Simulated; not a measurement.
# SrMg: the cost of one run

Method: DFT PBEsol, scalar-relativistic, plane waves, PAW.

## (1) Starting point

It takes space group Fm-3m (No. 225, cubic). Conventional cell: a = 6.999 Å, b = 6.999 Å, c = 6.999 Å, α = 90.00°, β = 90.00°, γ = 90.00°. Around Sr (site symmetry m-3m) lie 6 Mg at 3.50 Å. Mg (site symmetry m-3m) is surrounded by 6 Sr at 3.50 Å.

Structure file:

```cif
data_structure
_symmetry_space_group_name_H-M 'Fm-3m'
_symmetry_Int_Tables_number 225
_cell_length_a 6.9990
_cell_length_b 6.9990
_cell_length_c 6.9990
_cell_angle_alpha 90.000
_cell_angle_beta 90.000
_cell_angle_gamma 90.000
_cell_volume 342.86
loop_
_atom_site_label
_atom_site_type_symbol
_atom_site_symmetry_multiplicity
_atom_site_Wyckoff_symbol
_atom_site_fract_x
_atom_site_fract_y
_atom_site_fract_z
_atom_site_occupancy
Sr1 Sr 4 b 0.50000 0.00000 0.00000 1
Mg1 Mg 4 a 0.00000 0.00000 0.00000 1
```

The structure comes from the Materials Project (structure only).

## (2) A distortion that keeps the symmetry

What differs from the listed cell: strain xx, yy, zz, yz, xz, xy = -3.8, -3.8, -3.8, +0.0, +0.0, +0.0 %.

input.yaml reads:

```yaml
crystal:
  lattice:
    - [0.0, 3.3678622833, 3.3678622833]
    - [3.3678622833, 0.0, 3.3678622833]
    - [3.3678622833, 3.3678622833, 0.0]
  atoms:
    - { symbol: Sr, position: [0.5, 0.5, 0.5] }
    - { symbol: Mg, position: [0.0, 0.0, 0.0] }
basis:
  ecutwfc: 420
kpoints:
  mp_grid: { grid: [10, 10, 10] }
hamiltonian:
  xc: pbesol
scf:
  occupations: { method: gaussian, width: 0.1 }
output:
  forces: true
  stress: true
  eigenvalues: true
```

Started as:

```sh
$ dft run input.yaml --threads 1 --pin off --max-ram 1331MiB --backend cpu --events-out ev --progress --plain --runs-dir out
```

Q: Estimate wall time and peak memory on 1 thread of an x86-64 CPU, shared host.

About 1.4 s, with a peak of 0.38 GiB.
